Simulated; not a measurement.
# ZnRuF4: the cost of one run

Method: DFT PBE+D3(BJ), scalar-relativistic, plane waves, PAW.

### 1 The system as given

The structure is monoclinic, space group P2_1/c (No. 14). The conventional cell has a = 5.614 Å, b = 5.040 Å, c = 5.413 Å, α = 90.00°, β = 117.31°, γ = 90.00°. Ru (site symmetry -1) has 6 F at 1.84 to 2.01 Å as nearest neighbours. F (site symmetry 1) has 2 Ru at 2.00 to 2.01 Å as nearest neighbours. F (site symmetry 1) has 1 Ru at 1.84 Å as nearest neighbours.

Structure file:

```xyz
10
Lattice="5.6134 0.0000 0.0700 0.0000 5.0404 0.0000 -2.5430 0.0000 4.7786" Properties=species:S:1:pos:R:3 pbc="T T T"
Ru    2.8067    0.0000    0.0350
Ru    1.5352    2.5202    2.4243
F     1.8682    3.3750    0.6352
F     3.1392    3.1941    3.0368
F    -1.3402    0.6740    4.2010
F     2.4737    0.8548    1.8240
F     0.5967    4.1856    3.0245
F     4.4106    4.3664    0.6475
F    -0.0687    1.8462    1.8117
F     1.2022    1.6654    4.2133
```

It goes back to an entry of the Materials Project, which need not be the stable form.

This cell was relaxed beforehand with the same method: volume 13.61 Å³/atom, gap on the mesh 0.56 eV, site moments up to 1.0 μB.

Reference energy of this cell: -18219.7683 eV (10 atoms, 6×6×6 mesh, zero smearing).

### 2 Next: 2 Zn put on empty site 1 in one host cell

The empty site lies 1.93 Å from the nearest host atom; the cell of 1 host cell is widened for the start only if the site is tight.

The cell holds 2 Ru, 8 F, 2 Zn: a = 5.614 Å, b = 5.040 Å, c = 5.413 Å, α = 90.00°, β = 117.31°, γ = 90.00°.

### 3 Probe: one point at the start

File input.yaml:

```yaml
crystal:
  lattice:
    - [5.6133761686, 0.0, 0.0699675213]
    - [0.0, 5.0403843733, 0.0]
    - [-2.5429587684, 0.0, 4.7785598065]
  atoms:
    - { symbol: Ru, position: [0.5, 0.0, 1.0], spin: 1.11 }
    - { symbol: Ru, position: [0.5, 0.5, 0.5], spin: 1.11 }
    - { symbol: F, position: [0.3904426435, 0.6695900089, 0.1272199237] }
    - { symbol: F, position: [0.8415408944, 0.6337106373, 0.6231790675], spin: 0.24 }
    - { symbol: F, position: [0.1584591056, 0.1337106373, 0.8768209325], spin: 0.24 }
    - { symbol: F, position: [0.6095573565, 0.1695900089, 0.3727800763] }
    - { symbol: F, position: [0.3904426435, 0.8304099911, 0.6272199237] }
    - { symbol: F, position: [0.8415408944, 0.8662893627, 0.1231790675], spin: 0.24 }
    - { symbol: F, position: [0.1584591056, 0.3662893627, 0.3768209325], spin: 0.24 }
    - { symbol: F, position: [0.6095573565, 0.3304099911, 0.8727800763] }
    - { symbol: Zn, position: [0.0, 0.0, 0.5] }
    - { symbol: Zn, position: [0.0, 0.5, 0.0] }
basis:
  ecutwfc: 420
kpoints:
  mp_grid: { grid: [4, 4, 4] }
hamiltonian:
  xc: pbe
  dispersion: d3bj
scf:
  occupations: { method: gaussian, width: 0.1 }
  lower_state_search: "off"
output:
  forces: true
  stress: true
  eigenvalues: true
  populations: true
magnetization:
  spin_polarized: true
```

On the command line:

```
$ dft run input.yaml --threads 2 --pin off --max-ram 5120MiB --backend cpu --events-out ev --progress --plain --runs-dir out
```

**Question.** How long does this run take on 2 threads of Arm Neoverse V1, shared host, and how much memory does it need?

About 44 s, with a peak of 0.71 GiB.
